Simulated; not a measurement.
**In2BiP: how the settings move a single-point run**

Aim: see which settings change the result for In2BiP, by how much, and at what cost. The cell is built on a prototype (ordering on zincblende) and needn't be the phase found in nature.

Method: reference: DFT, PBE, plane waves, PAW.

5 further runs of the same task are left out: 1 for a known fault of the program, 4 that didn't finish.

## (1) The starting structure

It takes space group P-4m2 (No. 115, tetragonal). Conventional cell: a = 4.459 Å, b = 4.459 Å, c = 6.367 Å, α = 90.00°, β = 90.00°, γ = 90.00°. P (site symmetry -4m2) is surrounded by 4 In at 2.63 Å. Around In (site symmetry 2mm) lie 2 P at 2.63 Å and 2 Bi at 2.86 Å. Around Bi (site symmetry -4m2) lie 4 In at 2.86 Å.

Coordinates:

```cif
data_structure
_symmetry_space_group_name_H-M 'P-4m2'
_symmetry_Int_Tables_number 115
_cell_length_a 4.4589
_cell_length_b 4.4589
_cell_length_c 6.3675
_cell_angle_alpha 90.000
_cell_angle_beta 90.000
_cell_angle_gamma 90.000
_cell_volume 126.60
loop_
_atom_site_label
_atom_site_type_symbol
_atom_site_symmetry_multiplicity
_atom_site_Wyckoff_symbol
_atom_site_fract_x
_atom_site_fract_y
_atom_site_fract_z
_atom_site_occupancy
P1 P 1 a 0.00000 0.00000 0.00000 1
In1 In 2 g 0.00000 0.50000 0.78142 1
Bi1 Bi 1 c 0.50000 0.50000 0.50000 1
```

## (2) Baseline

input.yaml

```yaml
crystal:
  lattice:
    - [4.458949133, 0.0, 0.0]
    - [0.0, 4.458949133, 0.0]
    - [0.0, 0.0, 6.3674688686]
  atoms:
    - { symbol: P, position: [0.0, 0.0, 0.0] }
    - { symbol: In, position: [0.0, 0.5, 0.7814218993] }
    - { symbol: Bi, position: [0.5, 0.5, 0.5] }
    - { symbol: In, position: [0.5, 0.0, 0.2185781007] }
kpoints:
  mp_grid: { grid: [4, 4, 4] }
hamiltonian:
  xc: pbe
scf:
  occupations: { method: fermi_dirac, width: 0.02 }
  n_extra_bands: 5
output:
  forces: true
  stress: true
  eigenvalues: true
```

The run is started by

```bash
$ dft run input.yaml --threads 4 --pin off --max-ram 3686MiB --backend cpu --events-out ev --progress --plain --runs-dir out
```

What it wrote, shortened:

```text
Warning: RAYON_NUM_THREADS=4 ignored (pool sized by the plan → 4); use --threads N
scf.n_extra_bands = 5 over 23 filled bands (N_el = 46.0): the run solves 28 bands
[...]
Pseudopotentials: kind: paw
Pseudopotential: P, paw, valence charge 5, recommended cutoff 420 eV (normal), P.paw
Pseudopotential: In, paw, valence charge 13, recommended cutoff 420 eV (normal), In.paw
Pseudopotential: Bi, paw, valence charge 15, recommended cutoff 420 eV (normal), Bi.paw
Functional definition: PBE
[...]
Crystal: 4 atoms, lattice volume = 126.599 Å³
Basis set: ecut = 420 eV, 2477 PW (Γ), exchange–correlation on 60×60×90 points (8 copies of the dense FFT grid, shifted against one another)
Bands: 28, of which v1, the nominal top of the filled ones, is band 23 counted from 1 (22 counted from 0)
Symmetry: 8 space group operations
Space group: P-4m2 (ITA 115), of the structure as read, at distance tolerance 5.0e-5 Å
k-points: 18 of 64 (time reversal used)
[...]
SCF iter   1: F=—  HF=-24347.949254 eV  |F-HF|=—  |Δ(HF+E_count)|=         —  Δρ=1.78e-3  dr2=7.88e-3  ethr=1.77e-3  ⟨swp⟩=7.8  Hψ=2628  notcnv=0
[...]
SCF iter   6: F=-24347.947158 eV  HF=-24347.947158 eV  |F-HF|=2.47e-9  |Δ(HF+E_count)|=   3.03e-7  Δρ=2.37e-6  dr2=8.55e-9  ethr=2.17e-10  ⟨swp⟩=9.7  Hψ=2417  notcnv=0
[...]
SCF converged after 6 iterations
Free energy (F): -24347.947158 eV
[...]
E sigma→0 (E₀):  -24347.946616 eV
Entropy (-TS):   -0.001084 eV (-0.271 meV/atom)
Fermi energy:    7.329686 eV
[...]
--- Forces (eV/Å), atoms counted from 1 ---
  atom   1  P      0.00000000     0.00000000     0.00000000
  atom   2  In    -0.00000000     0.00000000     0.07571838
  atom   3  Bi     0.00000000     0.00000000     0.00000000
  atom   4  In    -0.00000000     0.00000000    -0.07571838
[...]
--- Stress (GPa, compression-positive) ---
        1.858557       0.000000      -0.000000
        0.000000       1.858557       0.000000
       -0.000000       0.000000       1.393442
  P = ⅓ Tr σ = 1.7035 GPa (17.035 kbar)
--- Band table (eV; the first three rows and the last of 18) ---
  k-point 0: bands = ["-14.9996", "-14.9996", "-14.9800", "-14.9691", "-14.9275", "-7.5294", "-7.4160", "-7.4160", "-7.4099", "-7.3520", "-7.3520", "-7.3518", "-7.3302", "-7.3186", "-7.3016", "-4.3864", "-2.6476", "1.3643", "4.6793", "4.6793", "6.2008", "6.9850", "7.3329", "7.3329", [...]
[...]
```

Wall time 1.7 s (4 threads of Arm Neoverse V1, shared host); peak memory 0.4 GiB.

## (3) Changed: preconditioner resta

input.yaml: that of step 2 with these lines changed.

```diff
@@ -17,2 +17,3 @@
   n_extra_bands: 5
+  mixing: { preconditioner: resta }
 output:
```

The run is started by

```bash
$ dft run input.yaml --threads 4 --pin off --max-ram 3686MiB --backend cpu --events-out ev --progress --plain --runs-dir out
```

What it wrote, shortened:

```text
Warning: RAYON_NUM_THREADS=4 ignored (pool sized by the plan → 4); use --threads N
scf.n_extra_bands = 5 over 23 filled bands (N_el = 46.0): the run solves 28 bands
[...]
[... 5 set-up lines as earlier in the session ...]
[...]
Crystal: 4 atoms, lattice volume = 126.599 Å³
Basis set: ecut = 420 eV, 2477 PW (Γ), exchange–correlation on 60×60×90 points (8 copies of the dense FFT grid, shifted against one another)
Bands: 28, of which v1, the nominal top of the filled ones, is band 23 counted from 1 (22 counted from 0)
[... 2 set-up lines as earlier in the session ...]
[...]
SCF iter   1: F=—  HF=-24347.949254 eV  |F-HF|=—  |Δ(HF+E_count)|=         —  Δρ=1.78e-3  dr2=7.88e-3  ethr=1.77e-3  ⟨swp⟩=7.8  Hψ=2628  notcnv=0
[...]
SCF iter   6: F=-24347.947158 eV  HF=-24347.947158 eV  |F-HF|=5.69e-8  |Δ(HF+E_count)|=   2.16e-6  Δρ=5.59e-6  dr2=5.80e-8  ethr=2.17e-10  ⟨swp⟩=8.2  Hψ=2769  notcnv=0
[...]
SCF converged after 6 iterations
Free energy (F): -24347.947158 eV
[...]
E sigma→0 (E₀):  -24347.946616 eV
Entropy (-TS):   -0.001084 eV (-0.271 meV/atom)
Fermi energy:    7.329743 eV
[...]
--- Forces (eV/Å), atoms counted from 1 ---
  atom   1  P      0.00000000     0.00000000     0.00000000
  atom   2  In    -0.00000000     0.00000000     0.07573989
  atom   3  Bi     0.00000000     0.00000000     0.00000000
  atom   4  In    -0.00000000     0.00000000    -0.07573989
[...]
--- Stress (GPa, compression-positive) ---
        1.858412       0.000000       0.000000
        0.000000       1.858412       0.000000
       -0.000000       0.000000       1.393285
  P = ⅓ Tr σ = 1.7034 GPa (17.034 kbar)
--- Band table (eV; the first three rows and the last of 18) ---
[... band rows left out ...]
[...]
```

Run time: 1.8 s. Hardware: 4 threads of Arm Neoverse V1, shared host; peak memory 0.39 GiB.

Energy and cycle count are those of the reference, so the change (mixing) left the result and the number of cycles as they were.

## (4) Changed: occupations.method gaussian, occupations.width 0.001

input.yaml: that of step 2 with these lines changed.

```diff
@@ -15,3 +15,3 @@
 scf:
-  occupations: { method: fermi_dirac, width: 0.02 }
+  occupations: { method: gaussian, width: 0.001 }
   n_extra_bands: 5
```

The run is started by

```bash
$ dft run input.yaml --threads 4 --pin off --max-ram 3686MiB --backend cpu --events-out ev --progress --plain --runs-dir out
```

What it wrote, shortened:

```text
Warning: RAYON_NUM_THREADS=4 ignored (pool sized by the plan → 4); use --threads N
scf.n_extra_bands = 5 over 23 filled bands (N_el = 46.0): the run solves 28 bands
[...]
[... 5 set-up lines as earlier in the session ...]
[...]
Crystal: 4 atoms, lattice volume = 126.599 Å³
Basis set: ecut = 420 eV, 2477 PW (Γ), exchange–correlation on 60×60×90 points (8 copies of the dense FFT grid, shifted against one another)
Bands: 28, of which v1, the nominal top of the filled ones, is band 23 counted from 1 (22 counted from 0)
[... 2 set-up lines as earlier in the session ...]
[...]
SCF iter   1: F=—  HF=-24347.948376 eV  |F-HF|=—  |Δ(HF+E_count)|=         —  Δρ=1.78e-3  dr2=7.97e-3  ethr=1.77e-3  ⟨swp⟩=8.1  Hψ=2644  notcnv=0
[...]
SCF iter  12: F=-24347.946251 eV  HF=-24347.946251 eV  |F-HF|=4.20e-9  |Δ(HF+E_count)|=   7.15e-9  Δρ=1.66e-6  dr2=4.36e-9  ethr=2.17e-10  ⟨swp⟩=10.1  Hψ=2191  notcnv=0
[...]
SCF converged after 12 iterations
Free energy (F): -24347.946251 eV
[...]
E sigma→0 (E₀):  -24347.946242 eV
Entropy (-TS):   -0.000018 eV (-0.004 meV/atom)
Fermi energy:    7.333787 eV
[...]
--- Forces (eV/Å), atoms counted from 1 ---
  atom   1  P      0.00000000     0.00000000     0.00000000
  atom   2  In    -0.00000000     0.00000000     0.07279372
  atom   3  Bi     0.00000000     0.00000000     0.00000000
  atom   4  In    -0.00000000     0.00000000    -0.07279372
[...]
--- Stress (GPa, compression-positive) ---
        1.856555       0.000000      -0.000000
        0.000000       1.856555       0.000000
       -0.000000       0.000000       1.384860
  P = ⅓ Tr σ = 1.6993 GPa (16.993 kbar)
--- Band table (eV; the first three rows and the last of 18) ---
[... band rows left out ...]
[...]
```

Run time: 2.5 s. Hardware: 4 threads of Arm Neoverse V1, shared host; peak memory 0.4 GiB.

Changing the smearing hardly moves the energy: +0.1 meV/atom. Cost: 12 SCF cycles against 6, 2.5 s against 1.7 s.

## (5) Changing settings: occupations.method methfessel_paxton, occupations.width 0.2

input.yaml: that of step 2 with these lines changed.

```diff
@@ -15,3 +15,3 @@
 scf:
-  occupations: { method: fermi_dirac, width: 0.02 }
+  occupations: { method: methfessel_paxton, width: 0.2 }
   n_extra_bands: 5
```

The run is started by

```bash
$ dft run input.yaml --threads 4 --pin off --max-ram 3686MiB --backend cpu --events-out ev --progress --plain --runs-dir out
```

What it wrote, shortened:

```text
Warning: RAYON_NUM_THREADS=4 ignored (pool sized by the plan → 4); use --threads N
scf.n_extra_bands = 5 over 23 filled bands (N_el = 46.0): the run solves 28 bands
[...]
[... 5 set-up lines as earlier in the session ...]
[...]
Crystal: 4 atoms, lattice volume = 126.599 Å³
Basis set: ecut = 420 eV, 2477 PW (Γ), exchange–correlation on 60×60×90 points (8 copies of the dense FFT grid, shifted against one another)
Bands: 28, of which v1, the nominal top of the filled ones, is band 23 counted from 1 (22 counted from 0)
[... 2 set-up lines as earlier in the session ...]
[...]
Free energy (F): -24347.946843 eV
[...]
E sigma→0 (E₀):  -24347.947277 eV
Entropy (-TS):   0.001736 eV (0.434 meV/atom)
Fermi energy:    7.296954 eV
Step filling:    the computed levels leave a gap of 0.0000 eV = 0.0 smearing widths at the electron count; against every level under it full and every level over it empty, smearing changes F+E_penalty+E_count by -0.599 meV and its σ→0 estimate by -1.033 meV
[...]
--- Forces (eV/Å), atoms counted from 1 ---
  atom   1  P      0.00000000     0.00000000     0.00000000
  atom   2  In    -0.00000000     0.00000000     0.07952550
  atom   3  Bi     0.00000000     0.00000000     0.00000000
  atom   4  In    -0.00000000     0.00000000    -0.07952550
[...]
--- Stress (GPa, compression-positive) ---
        1.857151       0.000000      -0.000000
        0.000000       1.857151       0.000000
       -0.000000       0.000000       1.402486
  P = ⅓ Tr σ = 1.7056 GPa (17.056 kbar)
--- Band table (eV; the first three rows and the last of 18) ---
[... band rows left out ...]
[...]
```

It took 1.7 s on 4 threads of Arm Neoverse V1, shared host; peak memory 0.4 GiB.

Changing the smearing leaves the energy as it was (-0.2 meV/atom).

## (6) Changing settings: occupations.method cold, occupations.width 0.001

input.yaml: that of step 2 with these lines changed.

```diff
@@ -15,3 +15,3 @@
 scf:
-  occupations: { method: fermi_dirac, width: 0.02 }
+  occupations: { method: cold, width: 0.001 }
   n_extra_bands: 5
```

The run is started by

```bash
$ dft run input.yaml --threads 4 --pin off --max-ram 3686MiB --backend cpu --events-out ev --progress --plain --runs-dir out
```

What it wrote, shortened:

```text
Warning: RAYON_NUM_THREADS=4 ignored (pool sized by the plan → 4); use --threads N
scf.n_extra_bands = 5 over 23 filled bands (N_el = 46.0): the run solves 28 bands
[...]
[... 5 set-up lines as earlier in the session ...]
[...]
Crystal: 4 atoms, lattice volume = 126.599 Å³
Basis set: ecut = 420 eV, 2477 PW (Γ), exchange–correlation on 60×60×90 points (8 copies of the dense FFT grid, shifted against one another)
Bands: 28, of which v1, the nominal top of the filled ones, is band 23 counted from 1 (22 counted from 0)
[... 2 set-up lines as earlier in the session ...]
[...]
Free energy (F): -24347.946244 eV
[...]
E sigma→0 (E₀):  -24347.946240 eV
Entropy (-TS):   -0.000010 eV (-0.003 meV/atom)
Fermi energy:    7.333909 eV
Step filling:    the computed levels leave a gap of 0.0000 eV = 0.0 smearing widths at the electron count; against every level under it full and every level over it empty, smearing changes F+E_penalty+E_count by -0.010 meV and its σ→0 estimate by -6.84e-3 meV
[...]
--- Forces (eV/Å), atoms counted from 1 ---
  atom   1  P      0.00000000     0.00000000     0.00000000
  atom   2  In    -0.00000000     0.00000000     0.07279589
  atom   3  Bi     0.00000000     0.00000000     0.00000000
  atom   4  In    -0.00000000     0.00000000    -0.07279589
[...]
--- Stress (GPa, compression-positive) ---
        1.856479       0.000000      -0.000000
        0.000000       1.856479       0.000000
       -0.000000       0.000000       1.384849
  P = ⅓ Tr σ = 1.6993 GPa (16.993 kbar)
--- Band table (eV; the first three rows and the last of 18) ---
[... band rows left out ...]
[...]
```

Wall time 2.5 s (4 threads of Arm Neoverse V1, shared host); peak memory 0.4 GiB.

Changing the smearing hardly moves the energy: +0.1 meV/atom. Cost: 12 SCF cycles against 6, 2.5 s against 1.7 s.

## (7) Variant: xc pbesol

input.yaml: that of step 2 with these lines changed.

```diff
@@ -13,3 +13,3 @@
 hamiltonian:
-  xc: pbe
+  xc: pbesol
 scf:
```

The run is started by

```bash
$ dft run input.yaml --threads 4 --pin off --max-ram 3686MiB --backend cpu --events-out ev --progress --plain --runs-dir out
```

What it wrote, shortened:

```text
Warning: RAYON_NUM_THREADS=4 ignored (pool sized by the plan → 4); use --threads N
scf.n_extra_bands = 5 over 23 filled bands (N_el = 46.0): the run solves 28 bands
[...]
[... 4 set-up lines as earlier in the session ...]
Functional definition: PBEsol
[...]
Crystal: 4 atoms, lattice volume = 126.599 Å³
Basis set: ecut = 420 eV, 2477 PW (Γ), exchange–correlation on 60×60×90 points (8 copies of the dense FFT grid, shifted against one another)
Bands: 28, of which v1, the nominal top of the filled ones, is band 23 counted from 1 (22 counted from 0)
[... 2 set-up lines as earlier in the session ...]
[...]
SCF iter   1: F=—  HF=-24032.760440 eV  |F-HF|=—  |Δ(HF+E_count)|=         —  Δρ=4.36e-3  dr2=4.54e-2  ethr=1.77e-3  ⟨swp⟩=7.9  Hψ=2607  notcnv=0
[...]
SCF iter   7: F=-24032.747105 eV  HF=-24032.747105 eV  |F-HF|=0.00e0  |Δ(HF+E_count)|=   8.08e-9  Δρ=1.33e-6  dr2=2.39e-9  ethr=2.17e-10  ⟨swp⟩=9.9  Hψ=2246  notcnv=0
[...]
SCF converged after 7 iterations
Free energy (F): -24032.747105 eV
[...]
E sigma→0 (E₀):  -24032.746392 eV
Entropy (-TS):   -0.001426 eV (-0.356 meV/atom)
Fermi energy:    7.164404 eV
[...]
--- Forces (eV/Å), atoms counted from 1 ---
  atom   1  P      0.00000000     0.00000000     0.00000000
  atom   2  In    -0.00000000     0.00000000     0.05166360
  atom   3  Bi     0.00000000     0.00000000     0.00000000
  atom   4  In    -0.00000000     0.00000000    -0.05166360
[...]
--- Stress (GPa, compression-positive) ---
       -0.400308       0.000000      -0.000000
        0.000000      -0.400308       0.000000
       -0.000000       0.000000      -0.918202
  P = ⅓ Tr σ = -0.5729 GPa (-5.729 kbar)
--- Band table (eV; the first three rows and the last of 18) ---
[... band rows left out ...]
[...]
```

Run time: 1.9 s. Hardware: 4 threads of Arm Neoverse V1, shared host; peak memory 0.4 GiB.

A change of functional puts the total energy on another scale; the pressure goes from 1.7 to -0.6 GPa and the largest force goes from 0.08 to 0.05 eV/Å. At this fixed cell a lower pressure means that this functional prefers a smaller volume than the reference.

## (8) Comparison

```
                                                           run     ending        energy change  pressure (GPa)  gap (eV)  force (eV/Å)  cycles   time
                                                     reference  converged                    0             1.7      0.00          0.08       6  1.7 s
                                       1: preconditioner resta  converged         0.0 meV/atom             1.7      0.00          0.08       6  1.8 s
       2: occupations.method gaussian, occupations.width 0.001  converged  +0.1 meV/atom (σ→0)             1.7      0.00          0.07      12  2.5 s
3: occupations.method methfessel_paxton, occupations.width 0.2  converged  -0.2 meV/atom (σ→0)             1.7      0.00          0.08       6  1.7 s
           4: occupations.method cold, occupations.width 0.001  converged  +0.1 meV/atom (σ→0)             1.7      0.00          0.07      12  2.5 s
                                                  5: xc pbesol  converged       not comparable            -0.6      0.00          0.05       7  1.9 s
```

Residual by cycle in the longest SCF loop of each run; runs are numbered as in the table. The quantity is the density residual dr2, in eV.

```
cycle  reference    run 1    run 2    run 3    run 4   run 5
    1    0.00788  0.00788  0.00797  0.00768  0.00797  0.0454
    2    0.00291   8.7e-4  0.00401   8.7e-4  0.00415    0.01
    3     1.0e-4   1.7e-4  0.00272   1.7e-4  0.00297  5.3e-4
    4     4.0e-6   9.3e-6  0.00227   9.7e-6  0.00261  1.2e-5
    5     1.3e-7   9.9e-7  0.00112   1.0e-6  0.00163  1.3e-6
    6     8.6e-9   5.8e-8   1.8e-4   6.4e-8   4.0e-4  1.1e-7
    7          -        -   2.6e-5        -   5.8e-5  2.4e-9
    8          -        -   8.4e-6        -   1.8e-5       -
    9          -        -   3.2e-6        -   9.1e-6       -
   10          -        -   9.9e-7        -   3.9e-6       -
   11          -        -   1.1e-7        -   4.8e-7       -
   12          -        -   4.4e-9        -   2.6e-8       -
```

What this shows: The pressure spans -0.6 to 1.7 GPa over the reference and the converged variants. Semilocal functionals close small gaps, so the missing gap need not be the real solid's.
